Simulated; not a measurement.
# EuMnBi2 (Immm): equation of state

How stiff is EuMnBi2 (Immm)? Energies and pressures are computed at volumes on both sides of the relaxed cell and fitted.

Method: DFT PBE+U (U_eff = 6 eV on Eu 4f), scalar-relativistic, plane waves, PAW.

These runs use a low cutoff (300 eV) and a coarse mesh on purpose, to show what cheap settings give: their numbers aren't properties of the material.

## 1. Starting point

It takes space group Immm (No. 71, orthorhombic). The conventional cell has a = 4.558 Å, b = 4.579 Å, c = 22.498 Å, α = 90.00°, β = 90.00°, γ = 90.00°. Eu (site symmetry mm2) has 8 Bi at 3.47 to 3.52 Å and 4 Mn at 3.72 to 3.74 Å in its first shell of neighbours. Around Mn (site symmetry mm2) lie 4 Bi at 2.84 Å and 4 Mn at 3.23 Å. Bi (site symmetry mmm) has 4 Bi at 3.23 Å and 4 Eu at 3.52 Å in its first shell of neighbours. Bi (site symmetry mmm) is surrounded by 4 Bi at 3.23 Å and 4 Eu at 3.51 Å. Bi (site symmetry mm2) has 4 Mn at 2.84 Å and 4 Eu at 3.47 Å in its first shell of neighbours.

Structure file:

```
Eu Mn Bi
1.0
    -2.27880    2.28936   11.24884
     2.27880   -2.28936   11.24884
     2.27880    2.28936  -11.24884
Eu Mn Bi
2 2 4
Direct
  0.11888 0.11888 0.00000
  0.88112 0.88112 0.00000
  0.75036 0.25036 0.50000
  0.24964 0.74964 0.50000
  0.50000 0.00000 0.50000
  0.00000 0.50000 0.50000
  0.32472 0.32472 0.00000
  0.67528 0.67528 0.00000
```

An earlier run at PBE+U (U_eff = 6 eV on Eu 4f) left this cell at 29.343 Å³/atom and 0.00 GPa (6×6×6 mesh). The large moments point both ways and cancel.

Volume factors to run: 0.980, 1.020, 0.960, 1.040.

## 2. Scaling the volume by 0.980

The input, input.yaml:

```yaml
crystal:
  lattice:
    - [-2.2635080123, 2.2739939308, 11.1733458553]
    - [2.2635080123, -2.2739939308, 11.1733458553]
    - [2.2635080123, 2.2739939308, -11.1733458553]
  atoms:
    - { symbol: Eu, position: [0.1188758617, 0.1188758617, 0.0], spin: 7.69 }
    - { symbol: Eu, position: [0.8811240945, 0.8811240945, 0.0], spin: -7.69 }
    - { symbol: Mn, position: [0.7503642865, 0.2503642865, 0.5], spin: 4.28 }
    - { symbol: Mn, position: [0.2496357449, 0.7496357449, 0.5], spin: -4.28 }
    - { symbol: Bi, position: [0.4999999961, -3.9e-09, 0.5] }
    - { symbol: Bi, position: [-1.16e-08, 0.4999999884, 0.5] }
    - { symbol: Bi, position: [0.3247166846, 0.3247166846, 0.0] }
    - { symbol: Bi, position: [0.6752833433, 0.6752833433, 0.0] }
basis:
  ecutwfc: 300
  ecutrho_ratio: 4
kpoints:
  mp_grid: { grid: [6, 6, 6] }
hamiltonian:
  xc: pbe
  hubbard:
    sites:
      - { species: Eu, l: f, u_eff: 6.0, starting_ns: start.occupation_matrices }
    ns_hold: { iters: 6 }
scf:
  occupations: { method: gaussian, width: 0.05 }
  lower_state_search: "off"
output:
  forces: true
  stress: true
  eigenvalues: true
  populations: true
magnetization:
  spin_polarized: true
relax:
  f_tol: 0.01
  max_steps: 40
  cell: { stress_tol: 0.1, fix: [volume] }
```

The open shells start from the occupation matrices of the run at the neighbouring geometry (file start.occupation_matrices).

The run is started by

```
$ dft run input.yaml --threads 4 --pin off --max-ram 10240MiB --backend cpu --events-out ev --progress --plain --runs-dir out
```

Output:

```text
Warning: basis.ecutwfc = 300 eV is below the records' recommended 420 eV, and the density's cutoff is lower with it unless basis.ecutrho_ratio is high enough to keep the records' density cutoff: compare with a run at a higher cutoff
Warning: basis.ecutrho_ratio = 4 (ecutrho = 1200 eV) is below the records' recommended 1680 eV
Warning: RAYON_NUM_THREADS=4 ignored (pool sized by the plan → 4); use --threads N
basis.fft_grid_basis auto: the FFT boxes are laid along the combinations [[1, 0, 1], [0, 1, 1], [0, 0, 1]] of the cell's own vectors, 4.548, 4.527 and 11.625 Å long. The dense box has 27×27×72 points. Along the cell's own vectors, as sized, it would have 72×72×72, 7.11 times as many. Of the 4 symmetry operations that the crystal satisfies within crystal.symmetry.tolerance (time reversal apart; of a slab, those that keep its plane) the dense box along the cell's own vectors carries 4, and the one as laid loses 3 of those. basis.fft_grid_basis: typed keeps the cell's own vectors: state it where this run's energies or levels are differenced outside the engine with another run's, or held beside a run that keeps those vectors.
Eu: projections on atomic orbitals take those of the free atom [Kr 4d10] 4f7 5s2 5p6 5d0 6s2, of charge +0.00 (hamiltonian.pseudopotentials.projection_atoms); the dataset's partial waves leave at most 1.0e-3 of an orbital's norm unspanned inside its sphere
Mn: projections on atomic orbitals take those of the free atom [Ne] 3s2 3p6 3d5 4s2, of charge +0.00 (hamiltonian.pseudopotentials.projection_atoms); the dataset's partial waves leave at most 9.0e-7 of an orbital's norm unspanned inside its sphere
Bi: projections on atomic orbitals take those of the free atom [Xe 4f14] 5d10 6s2 6p3, of charge +0.00 (hamiltonian.pseudopotentials.projection_atoms); the dataset's partial waves leave at most 4.7e-5 of an orbital's norm unspanned inside its sphere
hamiltonian.hubbard.sites[].starting_ns: atoms 0, 1 take their starting occupation matrices from start.occupation_matrices, whose run converged (SHA-256 )
Engine: dft, x86_64-unknown-linux-gnu
Pseudopotentials: kind: paw
Pseudopotential: Eu, paw, valence charge 17, recommended cutoff 420 eV (normal), Eu.paw
Pseudopotential: Mn, paw, valence charge 15, recommended cutoff 420 eV (normal), Mn.paw
Pseudopotential: Bi, paw, valence charge 15, recommended cutoff 420 eV (normal), Bi.paw
Functional definition: PBE
  parameter kappa = 0.804
  parameter beta = 0.06672455060314922
  exchange = pbe_x(kappa = kappa, mu = beta*pi^2/3)
  correlation = pbe_c(beta = beta)
Crystal: 8 atoms, lattice volume = 230.046 Å³
Basis set: ecut = 300 eV, 2731 PW (Γ), FFT grids on a1+a3, a2+a3, a3, exchange–correlation on 54×54×144 points (8 copies of the dense FFT grid, shifted against one another)
Bands: 89, of which v1, the nominal top of the filled ones, is band 62 counted from 1 (61 counted from 0)
Symmetry: 4 space group operations
Space group: Imm2 (ITA 44), of the structure as read, at distance tolerance 6.1e-5 Å
Magnetic group: BNS 71.535 (UNI 633), of the structure as read, at distance tolerance 6.1e-5 Å
k-points: 46 of 216 (time reversal used)
Non-local potential: Eu, projectors of the file, l = 0: 3, l = 1: 2, l = 2: 2, l = 3: 3
Non-local potential: Mn, projectors of the file, l = 0: 3, l = 1: 2, l = 2: 3, l = 3: 1
Non-local potential: Bi, projectors of the file, l = 0: 2, l = 1: 2, l = 2: 2, l = 3: 2
PAW form: soft (Blöchl's): semilocal exchange-correlation on the pseudo side does not see the compensation charge
PAW one-centre angular grid: Eu, 590 points (default); XC on 64 Gauss nodes
PAW one-centre angular grid: Mn, 590 points (default); XC on 64 Gauss nodes
PAW one-centre angular grid: Bi, 590 points (default); XC on 64 Gauss nodes
Initial density: superposition of atomic densities (chi_scale 0.1, normalization cell)
Starting moments: Σ|m| = 23.94 μB on 4 of 8 sites
Starting magnetic order: antiferromagnet; an inversion exchanges its spin sublattices: spin-degenerate at every k-point
Initial wavefunctions: pseudopotential atomic-orbital guess
Functional: x = pbe(κ = 0.804, μ = 0.2195149727645171), c = pbe(β = 0.06672455060314922)
SCF iter   1: F=—  HF=-74914.778966 eV  |F-HF|=—  |Δ(HF+E_count)|=         —  Δρ=1.62e-1 (↑1.62e-1 ↓1.62e-1)  dr2=1.65e1  dr2_m=5.27e1  M=-0.000 μB ∫|m|=22.728 μB  β_m=0.30  ethr=3.10e-3  ⟨swp⟩=6.0  Hψ=29839  notcnv=0  defer=45
preconditioner: auto → Kerker (q_TF=auto, 2.461 Å⁻¹)  [metal: Δε(μ)=0.004 eV  Ē_g=16.062 eV  σ=0.050 eV  W_gap=0.04  n_scr=60 (ndim 8)  ℏωp=25.0 eV  f_vac=0.000  D(μ)=8.85/eV (n_scr^D=68)]
spin=Collinear: Kerker preconditioning applied to the charge; magnetization (m = ρ↑ − ρ↓) channel mixes plain (no charge-response kernel on spin).
SCF iter   2: F=—  HF=-74916.376061 eV  |F-HF|=—  |Δ(HF+E_count)|=    1.60e0  Δρ=1.10e-1 (↑1.10e-1 ↓1.10e-1)  dr2=2.96e0  dr2_m=2.49e1  M=0.000 μB ∫|m|=23.245 μB  β_m=1.00  ethr=3.10e-3  ⟨swp⟩=2.6  Hψ=15176  notcnv=0  defer=1776
preconditioner: auto → Resta (q_TF=auto, 2.461 Å⁻¹)  ε∞=3.3  [insulator: Δε(μ)=0.273 eV  Ē_g=16.460 eV  σ=0.050 eV  W_gap=1.00  n_scr=60 (ndim 8)  ℏωp=25.0 eV  f_vac=0.000  D(μ)=0.00/eV (n_scr^D=0)  ε∞_Penn≈3.3]
spin=Collinear: Resta preconditioning applied to the charge; magnetization (m = ρ↑ − ρ↓) channel mixes plain (no charge-response kernel on spin).
SCF iter   3: F=—  HF=-74910.773770 eV  |F-HF|=—  |Δ(HF+E_count)|=    5.60e0  Δρ=1.61e-2 (↑1.61e-2 ↓1.61e-2)  dr2=1.13e0  dr2_m=3.79e-1  M=-0.000 μB ∫|m|=22.851 μB  β_m=1.00  ethr=2.39e-3  ⟨swp⟩=2.1  Hψ=15055  notcnv=0  defer=1908
SCF iter   4: F=—  HF=-74913.786062 eV  |F-HF|=—  |Δ(HF+E_count)|=    3.01e0  Δρ=4.47e-3 (↑4.47e-3 ↓4.47e-3)  dr2=2.57e-1  dr2_m=1.04e-2  M=0.000 μB ∫|m|=22.758 μB  β_m=1.00  ethr=9.09e-4  ⟨swp⟩=2.1  Hψ=14946  notcnv=0  defer=1902
SCF iter   5: F=—  HF=-74916.115782 eV  |F-HF|=—  |Δ(HF+E_count)|=    2.33e0  Δρ=3.33e-3 (↑3.33e-3 ↓3.32e-3)  dr2=7.82e-2  dr2_m=1.10e-2  M=-0.000 μB ∫|m|=22.849 μB  β_m=0.30  ethr=2.07e-4  ⟨swp⟩=2.4  Hψ=11881  notcnv=0  defer=1902
SCF iter   6: F=—  HF=-74917.205377 eV  |F-HF|=—  |Δ(HF+E_count)|=    1.09e0  Δρ=2.08e-3 (↑2.07e-3 ↓2.08e-3)  dr2=2.95e-2  dr2_m=6.61e-3  M=0.000 μB ∫|m|=22.835 μB  β_m=0.30  ethr=6.31e-5  ⟨swp⟩=2.0  Hψ=14244  notcnv=0  defer=1908
SCF iter   7: F=—  HF=-74917.826520 eV  |F-HF|=—  |Δ(HF+E_count)|=   6.21e-1  Δρ=2.41e-3 (↑2.41e-3 ↓2.40e-3)  dr2=9.36e-3  dr2_m=9.94e-3  M=-0.000 μB ∫|m|=22.794 μB  β_m=0.30  ethr=2.38e-5  ⟨swp⟩=2.1  Hψ=12544  notcnv=0  defer=1898
Mixer restart at iter 7: flushing history
SCF iter   8: F=—  HF=-74918.118256 eV  |F-HF|=—  |Δ(HF+E_count)|=         —  Δρ=1.43e-3 (↑1.41e-3 ↓1.43e-3)  dr2=2.83e-4  dr2_m=4.17e-3  M=0.000 μB ∫|m|=22.799 μB  β_m=0.30  ethr=7.55e-6  ⟨swp⟩=2.0  Hψ=13719  notcnv=0  defer=1898
Mixer restart at iter 8: flushing history
spin-set hold released at iteration 8 (site moments contracting): the magnetisation degrees of freedom join the quasi-Newton model from the next iteration; the mixer history was flushed
SCF iter   9: F=—  HF=-74918.251729 eV  |F-HF|=—  |Δ(HF+E_count)|=   1.33e-1  Δρ=1.26e-3 (↑1.26e-3 ↓1.25e-3)  dr2=1.64e-4  dr2_m=3.27e-3  M=-0.000 μB ∫|m|=22.799 μB  β_m=0.64  ethr=2.28e-7  ⟨swp⟩=2.3  Hψ=12012  notcnv=0  defer=1898
SCF iter  10: F=—  HF=-74918.386168 eV  |F-HF|=—  |Δ(HF+E_count)|=   1.34e-1  Δρ=1.20e-3 (↑1.20e-3 ↓8.63e-4)  dr2=1.08e-2  dr2_m=5.40e-4  M=0.002 μB ∫|m|=22.782 μB  β_m=0.55  ethr=1.32e-7  ⟨swp⟩=3.0  Hψ=17523  notcnv=0  defer=1898
SCF iter  11: F=—  HF=-74918.385360 eV  |F-HF|=—  |Δ(HF+E_count)|=   8.08e-4  Δρ=5.37e-4 (↑5.23e-4 ↓5.37e-4)  dr2=1.47e-3  dr2_m=3.25e-4  M=-0.001 μB ∫|m|=22.798 μB  β_m=0.62  ethr=1.32e-7  ⟨swp⟩=3.0  Hψ=15037  notcnv=0  defer=1898
SCF iter  12: F=—  HF=-74918.385522 eV  |F-HF|=—  |Δ(HF+E_count)|=   1.62e-4  Δρ=2.94e-4 (↑2.49e-4 ↓2.94e-4)  dr2=8.56e-4  dr2_m=3.36e-5  M=0.000 μB ∫|m|=22.801 μB  β_m=0.54  ethr=1.32e-7  ⟨swp⟩=2.0  Hψ=12387  notcnv=0  defer=1896
SCF iter  13: F=—  HF=-74918.385478 eV  |F-HF|=—  |Δ(HF+E_count)|=   4.41e-5  Δρ=1.63e-4 (↑1.24e-4 ↓1.63e-4)  dr2=1.87e-4  dr2_m=1.37e-5  M=-0.000 μB ∫|m|=22.794 μB  β_m=0.48  ethr=1.32e-7  ⟨swp⟩=2.4  Hψ=11980  notcnv=0  defer=1896
SCF iter  14: F=—  HF=-74918.385475 eV  |F-HF|=—  |Δ(HF+E_count)|=   2.67e-6  Δρ=7.48e-5 (↑5.98e-5 ↓7.48e-5)  dr2=2.41e-5  dr2_m=5.84e-6  M=-0.000 μB ∫|m|=22.795 μB  β_m=0.44  ethr=1.32e-7  ⟨swp⟩=2.0  Hψ=8463  notcnv=0  defer=1896
SCF iter  15: F=—  HF=-74918.385471 eV  |F-HF|=—  |Δ(HF+E_count)|=   4.83e-6  Δρ=1.82e-5 (↑1.44e-5 ↓1.82e-5)  dr2=1.38e-6  dr2_m=3.48e-7  M=-0.000 μB ∫|m|=22.796 μB  β_m=0.72  ethr=1.94e-8  ⟨swp⟩=2.0  Hψ=10181  notcnv=0  defer=1898
iter 16 did not close the SCF: its close was put off until two iterations running show no level that it waits for move by more than its bar (scf_convergence_deferred on its scf_iter line)
SCF iter  16: F=-74918.385471 eV  HF=-74918.385471 eV  |F-HF|=2.50e-8  |Δ(HF+E_count)|=   1.28e-7  Δρ=3.15e-6 (↑2.10e-6 ↓3.15e-6)  dr2=4.60e-8  dr2_m=7.13e-9  M=-0.000 μB ∫|m|=22.796 μB  β_m=0.66  ethr=8.06e-11  ⟨swp⟩=16.0  Hψ=57415  notcnv=0
iter 17 did not close the SCF: its close was put off until two iterations running show no level that it waits for move by more than its bar (scf_convergence_deferred on its scf_iter line)
SCF iter  17: F=-74918.385471 eV  HF=-74918.385471 eV  |F-HF|=7.86e-10  |Δ(HF+E_count)|=   6.97e-9  Δρ=7.41e-7 (↑7.41e-7 ↓5.74e-7)  dr2=3.48e-9  dr2_m=2.19e-10  M=-0.000 μB ∫|m|=22.796 μB  β_m=0.65  ethr=3.71e-11  ⟨swp⟩=2.3  Hψ=22338  notcnv=0
SCF iter  18: F=-74918.385471 eV  HF=-74918.385471 eV  |F-HF|=5.09e-10  |Δ(HF+E_count)|=  9.75e-10  Δρ=2.44e-7 (↑2.39e-7 ↓2.44e-7)  dr2=9.52e-10  dr2_m=4.41e-11  M=0.000 μB ∫|m|=22.796 μB  ethr=2.81e-12  ⟨swp⟩=1.9  Hψ=18897  notcnv=0
SCF 1 converged in 18 iterations: F = -74918.385471 eV  dr2 = 9.52e-10
relax step   1: F+E_penalty+E_count = -74918.38547072 eV  Δ(F+E_penalty+E_count) = +0.000e0 eV  max|allowed force component| = 8.592e-2 eV/Å  Δτ_max = 0.0000 Å  P = +0.902 GPa  Ω = 230.046 Å³  fix = [volume]  reactions: volume +0.902 GPa  (18 SCF iters, dr2 threshold 1.00e-7 eV, accepted)
[... 20 lines left out ...]
relax step   2: F+E_penalty+E_count = -74918.38648914 eV  Δ(F+E_penalty+E_count) = -1.018e-3 eV  max|allowed force component| = 4.455e-2 eV/Å  Δτ_max = 0.0259 Å  P = +0.709 GPa  Ω = 230.046 Å³  energy of the carried Pulay correction = +2.989e-15 eV  fix = [volume]  reactions: volume +0.709 GPa  (11 SCF iters, dr2 threshold 4.61e-7 eV, accepted)
[... 15 lines left out ...]
relax step   3: F+E_penalty+E_count = -74918.38739353 eV  Δ(F+E_penalty+E_count) = -9.044e-4 eV  max|allowed force component| = 8.104e-3 eV/Å  Δτ_max = 0.0083 Å  P = +0.771 GPa  Ω = 230.046 Å³  energy of the carried Pulay correction = -1.494e-15 eV  fix = [volume]  reactions: volume +0.771 GPa  (10 SCF iters, dr2 threshold 1.24e-7 eV, accepted)
[... 17 lines left out ...]
relax step   4: F+E_penalty+E_count = -74918.38574757 eV  Δ(F+E_penalty+E_count) = +1.646e-3 eV  max|allowed force component| = 8.054e-3 eV/Å  Δτ_max = 0.0000 Å  P = +0.765 GPa  Ω = 230.046 Å³  fix = [volume]  reactions: volume +0.765 GPa  stress off target by 1.07e-1 GPa on what of the cell is left free  SCF on the basis re-selected at this cell (its energy is not comparable with the rows above)  (11 SCF iters)
[... 12 lines left out ...]
relax step   5: F+E_penalty+E_count = -74918.38601153 eV  Δ(F+E_penalty+E_count) = -2.640e-4 eV  max|allowed force component| = 2.571e-4 eV/Å  Δτ_max = 0.0017 Å  P = +0.760 GPa  Ω = 230.046 Å³  energy of the carried Pulay correction = +1.320e-4 eV  fix = [volume]  reactions: volume +0.760 GPa  (7 SCF iters, dr2 threshold 2.89e-8 eV, accepted)
[... 16 lines left out ...]
relax step   6: F+E_penalty+E_count = -74918.38617220 eV  Δ(F+E_penalty+E_count) = -1.607e-4 eV  max|allowed force component| = 4.994e-4 eV/Å  Δτ_max = 0.0000 Å  P = +0.759 GPa  Ω = 230.046 Å³  fix = [volume]  reactions: volume +0.759 GPa  stress off target by 7.08e-2 GPa on what of the cell is left free  SCF on the basis re-selected at this cell (its energy is not comparable with the rows above)  (11 SCF iters)
basis re-selected at this cell: Δ(F+E_penalty+E_count) = -1.607e-4 eV, ΔP = -0.001 GPa vs the last step (what re-selecting the basis moved, of the pressure what is left beyond the Pulay correction that the steps carried, after the strain that the cell walked since its last selection, with what the two solves' SCF thresholds leave and, on support functions, any second-order correction that the steps lacked; it is no measure of the basis error at this ecutwfc). This SCF's stress stands 7.08e-2 GPa from its target on what of the cell is left free (relax.cell.stress_tol is 1.00e-1 GPa) and its largest allowed force component is 4.99e-4 eV/Å (relax.f_tol is 1.00e-2 eV/Å): within both
SCF converged after 11 iterations
Magnetization: -0.0000 μB (62.0000 up, 62.0000 down)
Absolute magnetization: 22.8204 μB (∫|ρ↑−ρ↓|, with the PAW one-centre terms)
Spin contamination: 11.3377 ħ² per cell (⟨S²⟩ above its minimum at these occupations)
Per-site moments (μB) at R_I (Å): [(6.984616713135195, 1.4192491393273443), (-6.984616628745043, 1.4192492204108242), (3.862148423240953, 1.1655646458382307), (-3.8621487592649486, 1.1655646637555879), (9.613591077689582e-9, 1.325313535017484), (-1.3168058789113101e-9, 1.325313535017484), (0.010919282118472005, 1.1655646458382307), (-0.010919161760724171, 1.1655646637555879)]
Free energy (F): -74918.386172 eV
Harris-Foulkes:  -74918.386172 eV  (|F-HF|=1.46e-11)
Internal energy: -74918.385173 eV  (E = F + TS)
E sigma→0 (E₀):  -74918.385672 eV
Entropy (-TS):   -0.001000 eV (-0.125 meV/atom)
Fermi energy:    11.237163 eV
--- Per-component energies (eV) ---
  E_band       = -951.763908
  E_kinetic    = 2521.339809
  E_local      = -15485.111162  (includes V_loc(G=0)·N_el)
  E_nonlocal   = 3699.345925
  E_hartree    = 5925.945909
  E_xc         = -1180.659717
  E_vxc        = -1266.228421  (∫ρ·V_xc dr)
  E_hubbard    = 0.192161  (on-site DFT+U / exact-exchange correction)
  E_vhub       = -41.534183  (the Hubbard potential's part of the band-sum identity)
  E_paw        = -58056.469638  (= ΣΔE_a)
  E_vpaw       = -2231.461849  (= ΣTr[D̂ρ^β])
  E_aug_tail   = -0.005917  (compensation charges beyond the density's cutoff)
  E_ewald      = -12342.962543
  E_smearing   = -0.001000  (= −TS)
  E_closure    = -0.000000  (closes the sum)
  Σ components = -74918.386172   (vs F -74918.386172, Δ=0.00e0)
--- Specified on-site occupations, and those of the state reported ---
  electrons in the specified blocks: 13.9758 specified, 13.9728 found
  site 1 (l=f) ↓: largest change of an orbital's occupation 0.0005; electrons 6.9791 specified, 6.9771 found; spectral distance 0.0008
  site 0 (l=f) ↑: largest change of an orbital's occupation 0.0005; electrons 6.9791 specified, 6.9771 found; spectral distance 0.0008
  site 0 (l=f) ↓: largest change of an orbital's occupation 0.0001; electrons 0.0088 specified, 0.0093 found; spectral distance 0.0002
  site 1 (l=f) ↑: largest change of an orbital's occupation 0.0001; electrons 0.0088 specified, 0.0093 found; spectral distance 0.0002
--- Forces (eV/Å), atoms counted from 1 ---
  atom   1  Eu    -0.00000000    -0.00000000     0.00049870
  atom   2  Eu     0.00000000     0.00000000    -0.00049939
  atom   3  Mn     0.00000000    -0.00000000    -0.00011012
  atom   4  Mn    -0.00000000     0.00000000     0.00010996
  atom   5  Bi    -0.00000000    -0.00000000     0.00000015
  atom   6  Bi     0.00000000     0.00000000     0.00000027
  atom   7  Bi    -0.00000000     0.00000000     0.00009356
  atom   8  Bi     0.00000000    -0.00000000    -0.00009339
  max |Σ_I F_I| component: 2.74e-7 eV/Å
--- Stress (GPa, compression-positive) ---
        0.791261      -0.000000      -0.000000
       -0.000000       0.796752       0.000000
       -0.000000       0.000000       0.687830
  P = ⅓ Tr σ = 0.7586 GPa (7.586 kbar)
--- Band table (eV; the first three rows and the last of 92) ---
  k-point 0 ↑: bands = ["-70.1985", "-66.1287", "-38.9827", "-38.9139", "-38.9073", "-34.9682", "-34.9284", "-34.9250", "-29.2578", "-26.0910", "-11.4374", "-11.2999", "-11.0911", "-11.0891", "-11.0889", "-11.0790", "-11.0449", "-11.0372", "-11.0287", "-11.0283", "-11.0231", "-11.0203", "-11.0203", "-11.0160", "-10.9911", "-10.9878", "-10.9867", "-10.9855", "-10.9384", "-10.8990", "-8.1684", "-8.1142", "-8.1098", "-5.8413", "-5.7494", "-5.7404", "-0.8994", "0.0291", "0.5336", "3.2074", "7.0922", "7.3912", "7.9851", "7.9893", "8.4419", "8.6238", "8.6537", "8.6958", "8.7431", "8.9828", "9.0959", "9.1184", "9.1422", "9.1523", "9.2130", "9.2509", "9.6264", "9.6857", "10.8509", "10.8733", "10.9565", "11.0047", "11.8328", "12.1087", "12.2995", "12.5043", "12.5778", "13.3668", "13.4438", "14.1043", "14.2475", "14.3538", "14.6718", "14.7431", "14.7639", "15.2312", "15.2320", "15.5807", "15.7708", "16.3279", "16.4903", "16.6569", "16.7629", "16.7769", "16.9810", "17.7153", "17.8813", "18.8382", "19.5525"]
[... 3 lines left out ...]
Occupation matrices written to <dir>
--- Relaxed structure (4 steps of the walk, 4 accepted, 2 SCFs on fresh bases) ---
  F+E_penalty+E_count = -74918.38617220 eV   max|allowed force component| = 4.994e-4 eV/Å   (the final SCF, on the basis selected at the relaxed cell)
  cell:  # Å, volume = 230.0459 Å³
    - [-2.2662125446416774, 2.27747380472284, 11.14295943751264]
    - [2.2662125446416774, -2.27747380472284, 11.14295943751264]
    - [2.2662125446416774, 2.27747380472284, -11.14295943751264]
  atoms:
    - { symbol: Eu, position: [0.11932084623279024, 0.11932084623279024, -9.955662949319984e-35] }
    - { symbol: Eu, position: [0.8806791653271296, 0.8806791653271296, 4.049990097444429e-34] }
    - { symbol: Mn, position: [0.7503997964130155, 0.2503997964130155, 0.49999999999999994] }
    - { symbol: Mn, position: [0.24960019378589546, 0.7496001937858954, 0.5] }
    - { symbol: Bi, position: [0.5000000073371169, 7.337116764676525e-9, 0.5000000000000001] }
    - { symbol: Bi, position: [3.9979820982686826e-9, 0.5000000039979821, 0.5] }
    - { symbol: Bi, position: [0.3254463235192492, 0.3254463235192492, 3.055623841103816e-34] }
    - { symbol: Bi, position: [0.6745536633868211, 0.6745536633868211, 2.6677821246705936e-35] }
--- Löwdin populations: 8 sites ---
  site symbol       q [e]    m [muB]
     0     Eu     16.9883     7.1733
     1     Eu     16.9883    -7.1733
     2     Mn     14.2346     4.0626
     3     Mn     14.2346    -4.0626
     4     Bi     15.0143     0.0000
     5     Bi     15.0164    -0.0000
     6     Bi     15.5421     0.0227
     7     Bi     15.5421    -0.0227
  spilling = 0.003544 (of n_electrons = 124.000000)
```

Run time: 8.9 min. Hardware: 4 threads of Intel Xeon at 2.50GHz (Skylake/Cascade Lake), shared host; peak memory 1.5 GiB.

Step by step:

```csv
step,energy from step 1 (meV/atom),largest force component (eV/Å),pressure (GPa),volume (Å³/atom)
1,0.0,0.086,0.90,28.756
2,-0.1,0.045,0.71,28.756
3,-0.2,0.008,0.77,28.756
4,0.0,0.008,0.77,28.756
5,-0.1,0.000,0.76,28.756
6,-0.1,0.000,0.76,28.756
```

Step 1 is the start. Step 4 repeats a cell on a basis chosen anew, so the energy can jump there without a move. Step 6 repeats the geometry before it on a plane-wave basis chosen anew for the final cell, which leaves the energy as it was.

Result: volume 28.756 Å³/atom, pressure 0.76 GPa, gap on the mesh 0.09 eV, spin moments in the atoms' spheres Eu 6.98, -6.98; Mn 3.86, -3.86 μB.

(Continued in part 2 of 4.)
